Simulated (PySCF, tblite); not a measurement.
**CH₆Br₂OSi₃: geometry, infrared bands and NMR shifts**

Aim: predict the infrared bands and NMR shifts of CH₆Br₂OSi₃ (`Br[Si]1(Br)C[SiH2][SiH2]O1`).

Programs: tblite 0.8.0 and PySCF 2.14.0, with density-fitted response routines of our own. Each step states its level of theory. These are calculated values for one molecule in the gas phase, unless marked as measured. Atoms count from 0, in the outputs and in this text.

### 1 The starting structure

13 atoms, charge 0, multiplicity 1; geometry from: force field or distance geometry start.

Bonds of the start (Å): Br0–Si1 2.26, Si1–Br2 2.27, Si1–C3 1.87, C3–Si4 1.86, Si4–Si5 2.24, Si5–O6 1.71, O6–Si1 1.71, C3–H7 1.09, C3–H8 1.11, Si4–H9 1.46, Si4–H10 1.46, Si5–H11 1.48, Si5–H12 1.46.

### 2 Optimising the geometry with GFN2-xTB

The job: settings as JSON, then the geometry in Å.

```
{"job": {"kind": "relax", "xc": "GFN2-xTB", "basis": "xTB"}, "charge": 0, "multiplicity": 1}
Br     1.142700     1.805900     1.704000
Si     0.098700    -0.181800     1.464800
Br    -0.512500    -0.910800     3.523000
C     -1.380600     0.151600     0.363000
Si    -0.467200     0.606200    -1.197300
Si     1.318100    -0.730300    -0.944500
O      1.073000    -1.313700     0.641600
H     -1.985300     0.987900     0.725100
H     -1.918000    -0.811200     0.252900
H     -1.231800     0.275900    -2.401900
H      0.036200     1.974400    -1.175600
H      1.246100    -1.852700    -1.908700
H      2.576300    -0.000900    -1.064100
```

Run with:

```bash
$ OMP_NUM_THREADS=1 python probes_run.py task.json out
```

One launch serves the whole session: the jobs run in the order shown.

The log of the run:

```text
step      E/eV     max force
  0    -619.53862    2.378
  1    -619.72312    1.587
  2    -619.87168    1.029
  3    -619.93151    0.842
  4    -620.03200    0.723
  5    -620.07433    0.668
  6    -620.15285    0.569
  7    -620.19068    0.497
  8    -620.22660    0.541
  9    -620.25141    0.507
 10    -620.27711    0.355
 11    -620.29678    0.322
 12    -620.31152    0.294
 13    -620.32246    0.281
 14    -620.33025    0.239
 15    -620.33725    0.229
 16    -620.34370    0.216
 17    -620.34966    0.189
 18    -620.35604    0.225
 19    -620.36242    0.212
 20    -620.36841    0.263
 21    -620.37411    0.282
 22    -620.37920    0.229
 23    -620.38368    0.182
 24    -620.38791    0.142
 25    -620.39229    0.219
 26    -620.39761    0.298
 27    -620.40421    0.282
 28    -620.41072    0.192
 29    -620.41522    0.177
 30    -620.41895    0.200
 31    -620.42353    0.255
 32    -620.42787    0.206
 33    -620.43119    0.193
 34    -620.43347    0.106
 35    -620.43528    0.133
 36    -620.43745    0.172
 37    -620.44052    0.210
 38    -620.44365    0.203
 39    -620.44562    0.151
 40    -620.44680    0.071
 41    -620.44742    0.055
 42    -620.44802    0.072
 43    -620.44867    0.072
 44    -620.44951    0.053
 45    -620.45020    0.048
 46    -620.45068    0.047
 47    -620.45099    0.035
 48    -620.45126    0.042
 49    -620.45164    0.049
 50    -620.45220    0.085
 51    -620.45288    0.098
 52    -620.45347    0.069
 53    -620.45385    0.056
 54    -620.45414    0.052
 55    -620.45447    0.058
 56    -620.45491    0.070
 57    -620.45539    0.057
 58    -620.45576    0.048
 59    -620.45600    0.036
 60    -620.45619    0.046
 61    -620.45643    0.057
 62    -620.45675    0.056
 63    -620.45709    0.049
 64    -620.45731    0.034
 65    -620.45744    0.027
 66    -620.45755    0.026
 67    -620.45774    0.044
 68    -620.45807    0.061
 69    -620.45850    0.061
 70    -620.45891    0.046
 71    -620.45919    0.044
 72    -620.45945    0.049
 73    -620.45986    0.061
 74    -620.46049    0.073
 75    -620.46127    0.072
 76    -620.46190    0.054
 77    -620.46225    0.046
 78    -620.46249    0.034
 79    -620.46274    0.044
 80    -620.46296    0.038
 81    -620.46323    0.050
 82    -620.46354    0.050
 83    -620.46416    0.064
 84    -620.46488    0.050
 85    -620.46526    0.050
 86    -620.46535    0.053
 87    -620.46546    0.018
 88    -620.46548    0.012
 89    -620.46551    0.012
 90    -620.46553    0.013
 91    -620.46556    0.014
 92    -620.46560    0.014
 93    -620.46564    0.011
 94    -620.46566    0.010
```

Along the way: (not every step is listed)

| step | energy from step 0 (eV) | largest force (eV/Å) |
| --- | --- | --- |
| 0 | 0.0000 | 2.3782 |
| 1 | -0.1845 | 1.5870 |
| 2 | -0.3331 | 1.0289 |
| 3 | -0.3929 | 0.8419 |
| 4 | -0.4934 | 0.7233 |
| 5 | -0.5357 | 0.6681 |
| 6 | -0.6142 | 0.5690 |
| 7 | -0.6521 | 0.4974 |
| 8 | -0.6880 | 0.5408 |
| 16 | -0.8051 | 0.2159 |
| 24 | -0.8493 | 0.1422 |
| 32 | -0.8892 | 0.2064 |
| 40 | -0.9082 | 0.0707 |
| 48 | -0.9126 | 0.0420 |
| 56 | -0.9163 | 0.0700 |
| 64 | -0.9187 | 0.0341 |
| 72 | -0.9208 | 0.0494 |
| 80 | -0.9243 | 0.0379 |
| 88 | -0.9269 | 0.0121 |
| 89 | -0.9269 | 0.0124 |
| 90 | -0.9269 | 0.0127 |
| 91 | -0.9269 | 0.0142 |
| 92 | -0.9270 | 0.0144 |
| 93 | -0.9270 | 0.0112 |
| 94 | -0.9270 | 0.0104 |

Close pairs (by a distance rule), those that changed most:

| bond | before (Å) | after (Å) | change (Å) |
| --- | --- | --- | --- |
| Si1–O6 | 1.705 | 1.607 | -0.098 |
| Si4–Si5 | 2.244 | 2.320 | +0.076 |
| C3–Si4 | 1.864 | 1.931 | +0.066 |
| Si1–Br2 | 2.267 | 2.206 | -0.061 |
| Br0–Si1 | 2.258 | 2.207 | -0.051 |
| Si5–O6 | 1.708 | 1.660 | -0.048 |
| Si5–H11 | 1.481 | 1.460 | -0.021 |
| C3–H8 | 1.108 | 1.090 | -0.018 |

The end geometry stands in the next job.

### 3 Harmonic vibrations with GFN2-xTB

The job: settings as JSON, then the geometry in Å.

```
{"job": {"kind": "ir", "xc": "GFN2-xTB", "basis": "xTB"}, "charge": 0, "multiplicity": 1}
Br     0.991435     1.472768     2.780370
Si     0.116448    -0.120026     1.528535
Br    -0.544719    -1.783836     2.817426
C     -1.236563     0.525526     0.374849
Si    -0.587489     0.406217    -1.439421
Si     1.425519    -0.676952    -1.043151
O      1.304238    -0.697057     0.612100
H     -1.504480     1.549484     0.633359
H     -2.145591    -0.063222     0.497349
H     -1.587334    -0.327872    -2.224206
H     -0.476650     1.776667    -1.955346
H      1.557660    -2.097733    -1.353486
H      2.683139     0.036522    -1.246105
```

The log of the run:

```text
mode    cm-1     km/mol
  1      14.0      0.13
  2      52.3      0.12
  3      85.2     10.42
  4     127.8      0.81
  5     145.9     16.62
  6     193.2     33.56
  7     215.2      1.81
  8     280.1      4.31
  9     329.5     38.91
 10     425.9     47.67
 11     435.9      3.94
 12     452.7      3.59
 13     480.6     36.79
 14     534.8      1.07
 15     595.9    247.37
 16     616.3     20.81
 17     645.2     65.16
 18     675.8    163.33
 19     681.1    127.18
 20     729.5    442.47
 21     763.5    236.50
 22     788.2    224.45
 23     797.0    126.63
 24     992.0     16.06
 25     995.2    420.39
 26    1119.4    132.44
 27    1452.7     11.50
 28    2214.2    208.77
 29    2219.3    251.19
 30    2269.0    517.09
 31    2277.5    161.42
 32    2974.0     22.08
 33    2988.6      3.12
```

The strongest bands and the atoms that carry them (share of the mass-weighted mode):

| cm⁻¹ | km/mol | atoms |
| --- | --- | --- |
| 596 | 247.4 | H10 34 %, H9 28 %, H12 12 %, H11 10 % |
| 730 | 442.5 | Si5 18 %, H12 15 %, H11 15 %, O6 14 % |
| 764 | 236.5 | H10 30 %, H9 29 %, H11 15 %, H12 15 % |
| 788 | 224.4 | H11 32 %, H12 32 %, H10 13 %, H9 13 % |
| 995 | 420.4 | O6 70 %, Si1 22 % |
| 2214 | 208.8 | H10 94 % |
| 2219 | 251.2 | H9 93 % |
| 2269 | 517.1 | H11 54 %, H12 37 % |

### 4 Shielding tensors: PBE0/pcSseg-1

Same as in step 3 but for these lines:

```diff
@@ -1,2 +1,2 @@
-{"job": {"kind": "ir", "xc": "GFN2-xTB", "basis": "xTB"}, "charge": 0, "multiplicity": 1}
+{"job": {"kind": "nmr", "xc": "PBE0", "basis": "pcSseg-1"}, "charge": 0, "multiplicity": 1}
 Br     0.991435     1.472768     2.780370
```

Method: GIAO PBE0/pcSseg-1 NMR shielding, non-relativistic, gas phase.

The log of the run:

```text
coarse grid: 59096 points
cycle   1  E = -6132.0955383745  dE = -1.555e+00  |g| = 1.258e+00  |ddm| = 3.751e+00
cycle   2  E = -6131.8577902779  dE =  2.377e-01  |g| = 1.461e+00  |ddm| = 1.749e+00
cycle   3  E = -6132.2084970149  dE = -3.507e-01  |g| = 4.324e-01  |ddm| = 1.470e+00
cycle   4  E = -6132.2400977483  dE = -3.160e-02  |g| = 8.032e-02  |ddm| = 3.441e-01
cycle   5  E = -6132.2413014969  dE = -1.204e-03  |g| = 3.260e-02  |ddm| = 1.022e-01
cycle   6  E = -6132.2415761784  dE = -2.747e-04  |g| = 4.924e-03  |ddm| = 3.492e-02
cycle   7  E = -6132.2415795262  dE = -3.348e-06  |g| = 1.132e-03  |ddm| = 5.240e-03
final grid: 116576 points
cycle   8  E = -6132.2415837382  dE =  4.549e-08  |g| = 1.288e-03  |ddm| = 3.251e-03
cycle   9  E = -6132.2415833974  dE =  3.408e-07  |g| = 1.675e-03  |ddm| = 3.306e-03
cycle  10  E = -6132.2415841427  dE = -7.453e-07  |g| = 2.634e-04  |ddm| = 1.998e-03
cycle  11  E = -6132.2415841534  dE = -1.073e-08  |g| = 2.628e-05  |ddm| = 2.205e-04
cycle  12  E = -6132.2415841536  dE = -1.319e-10  |g| = 1.124e-05  |ddm| = 3.342e-05
converged SCF energy = -6132.2415841536

GIAO shielding tensors (ppm)
atom      isotropic    diamagn.    paramagn.     s11        s22        s33       span
  0 Br    2364.793    3125.038    -760.245   2093.690   2185.486   2815.201    721.511
  1 Si     314.768     877.073    -562.305    279.532    330.839    333.934     54.402
  2 Br    2368.457    3124.823    -756.366   2087.963   2191.077   2826.331    738.368
  3 C      181.717     261.509     -79.792    164.374    175.897    204.881     40.508
  4 Si     422.683     881.221    -458.537    375.056    419.003    473.991     98.935
  5 Si     368.579     879.301    -510.722    313.919    345.470    446.350    132.431
  6 O      227.752     401.121    -173.369    135.756    257.583    289.918    154.162
  7 H       30.722      31.319      -0.597     25.055     29.486     37.624     12.570
  8 H       30.860      31.577      -0.717     24.694     29.836     38.050     13.356
  9 H       27.507      29.120      -1.612     23.471     25.017     34.035     10.564
 10 H       27.474      29.201      -1.727     23.540     25.051     33.831     10.291
 11 H       26.269      28.621      -2.353     22.052     24.456     32.299     10.247
 12 H       26.253      28.548      -2.295     22.111     24.492     32.155     10.044
```

Run time: 1.8 min. Hardware: 1 thread of Arm Neoverse N1, shared host; peak memory 1.1 GiB.

The references, computed at this level on geometries of the same kind, shield at (ppm): 1H TMS 31.72, 13C TMS 186.9, 29Si TMS 349.2, 17O H2O 336.1, 79Br HBr 2622. Their shielding less the atom's gives the shift. The references are single molecules in the gas phase, so shifts against H2O, NH3, PH3, H3PO4 or CFCl3 are not on the usual liquid scales and can be off by tens of ppm. Atoms listed in one row are averaged.

| atoms | environment | σ (ppm) | δ (ppm) | δ scaled to CDCl3 |
| --- | --- | --- | --- | --- |
| C3 | sp3 CH2 bonded to 2 Si | 181.7 | 5.2 | 3.2 |
| H11, H12 | hydrogen on a silicon bonded to O, Si, in a 5-membered ring | 26.26 | 5.46 | – |
| H9, H10 | hydrogen on a silicon bonded to C, Si, in a 5-membered ring | 27.49 | 4.23 | – |
| H7, H8 | hydrogen on an sp3 CH2 bonded to 2 Si | 30.79 | 0.93 | 0.98 |
| Br0, Br2 | bromine bonded to Si | 2367 | 255 | – |
| Si1 | silicon bonded to C, 2 Br, O, in a 5-membered ring | 314.8 | 34.4 | – |
| Si5 | silicon bonded to O, Si, 2 H, in a 5-membered ring | 368.6 | -19.4 | – |
| Si4 | silicon bonded to C, Si, 2 H, in a 5-membered ring | 422.7 | -73.5 | – |
| O6 | oxygen bonded to 2 Si, in a 5-membered ring | 227.8 | 108.3 | – |

The scaled column applies a straight-line fit of computed shieldings to shifts measured in CDCl3, with any fitted terms for Cl, Br or S neighbours (root-mean-square error 0.16 ppm for H, 1.9 ppm for C).

The run also stored atomic charges by several schemes (e):

| atoms | Mulliken | IAO | Hirshfeld | ESP fit |
| --- | --- | --- | --- | --- |
| Br0, Br2 | -0.35 | -0.24 | -0.11 | -0.05 |
| Si1 | 1.27 | 1.11 | 0.38 | -0.05 |
| C3 | -0.89 | -0.84 | -0.25 | -0.07 |
| Si4 | 0.31 | 0.43 | 0.26 | 0.21 |
| Si5 | 0.56 | 0.71 | 0.33 | 0.48 |
| O6 | -0.72 | -0.87 | -0.31 | -0.26 |

Mayer bond orders: Br0–Si1 0.96, Si1–Br2 0.96, Si1–C3 0.91, C3–Si4 0.87, Si4–Si5 0.94, Si5–O6 0.83, O6–Si1 1.03.

Ring of atoms Si1, C3, Si4, Si5, O6: NICS(0) -4.1, NICS(1) -2.6, NICS(1)zz -0.4 ppm (means of both faces).

Orbitals, density, ELF and potential are computed afterwards from the orbital file.

Frontier orbitals at PBE0/pcSseg-1, with the share of their density that lies nearest to each atom:

| orbital | energy (eV) | lies on |
| --- | --- | --- |
| HOMO | -8.28 | Br0, Br2 about 45 % each; O6 6 % |
| LUMO | -0.93 | Si5 25 %; Si4 14 %; H11, H12 about 13 % each |

ELF in a plane through or near 5 of the atoms.

Ten even steps from ' ' (0.00) to '@' (0.93):
```
                                                        
                                                        
                                                        
                      ..----..                          
                      ==####++..  ..::::..              
                    ..**%%@@%%==::::====--..            
              ..::..--%%##++##**..**....--..            
            ..----    ++%%##%%==--%%**  ....            
            ..==..==##::==**==--..::..----..            
            ..--  ==%%....::..++%%@@@@@@**::            
              ..--++##@@@@**======++@@%%++..            
                --##@@##++%%@@  ++**..----..            
                ::==**::##**@@::@@%%  ::::..            
                ..==##++--##@@..  ..::==::..            
                ..::++**++----::::--==--..              
                    ::::::........::::..                
                                                        
                                                        
                                                        
                                                        
```
The map spans 10.6 Å across and 9.1 Å up, centred on the molecule. Atoms in the plane (x, y in Å): Si1 (-1.4, 0.6), C3 (-0.7, -1.2), Si4 (1.2, -1.1), Si5 (1.4, 1.2), O6 (-0.2, 1.6).

log10 of the density (e/Å³) in the same plane.

Ten even steps from '0' (-4.0) to '9' (2.7):
```
0000000000000000000000000000
0000000000000000011100000000
0000000000112222222221100000
0000111212233333333322110000
0001222222344444444432210000
0012233333455655455443211000
0122334444566965676543321000
0123344455566665697543321000
0123344557865555565543321000
0112334456865545555543221000
0012233445555555555543211000
0001223345566555775543211000
0000122344578656785543211000
0000012344566555565543210000
0000011234455444444432210000
0000001223344333343332210000
0000000122233222233221100000
0000000011122212222211000000
0000000000000000011000000000
0000000000000000000000000000
```
The map spans 10.6 Å across and 9.1 Å up, centred on the molecule. Atoms in the plane (x, y in Å): Si1 (-1.4, 0.6), C3 (-0.7, -1.2), Si4 (1.2, -1.1), Si5 (1.4, 1.2), O6 (-0.2, 1.6).

On the surface of density 0.002 e/bohr³ the electrostatic potential runs from -0.99 V near O6 to 1.80 V near Si5.

### 5 Outcome

```
                                                                quantity                   value
                               strongest single infrared mode (GFN2-xTB)   2269 cm⁻¹, 517 km/mol
                                            zero-point energy (GFN2-xTB)           42.3 kcal/mol
                                  13C shifts against TMS (PBE0/pcSseg-1)                 5.2 ppm
  1H shifts against TMS (PBE0/pcSseg-1, means over atoms taken as alike)    5.46, 4.23, 0.93 ppm
79Br shifts against HBr (PBE0/pcSseg-1, means over atoms taken as alike)                 255 ppm
                                 29Si shifts against TMS (PBE0/pcSseg-1)  34.4, -19.4, -73.5 ppm
                                  17O shifts against H2O (PBE0/pcSseg-1)               108.3 ppm
                                   surface potential, least and greatest      -0.99 V and 1.80 V
```

In words: Relaxing lowered the energy by 0.927 eV in 94 steps; the close pair that moved most is Si1–O6, from 1.705 to 1.607 Å. No mode is imaginary among the 33: a minimum at this level. The strongest single mode, at 2269 cm⁻¹, moves mainly H11 and H12. Unscaled tight-binding wavenumbers are off by several per cent, some by more. Its intensities can rank the bands wrongly. At PBE0/pcSseg-1: The largest span, 730 ppm, is at Br0, Br2, where the paramagnetic term is -758 ppm. By nearest atom (PBE0/pcSseg-1), the HOMO sits on Br0, Br2 about 45 % each; O6 6 % and the LUMO on Si5 25 %; Si4 14 %. Spin-orbit coupling is left out, which matters for shieldings and couplings at and beside the heavy atoms.
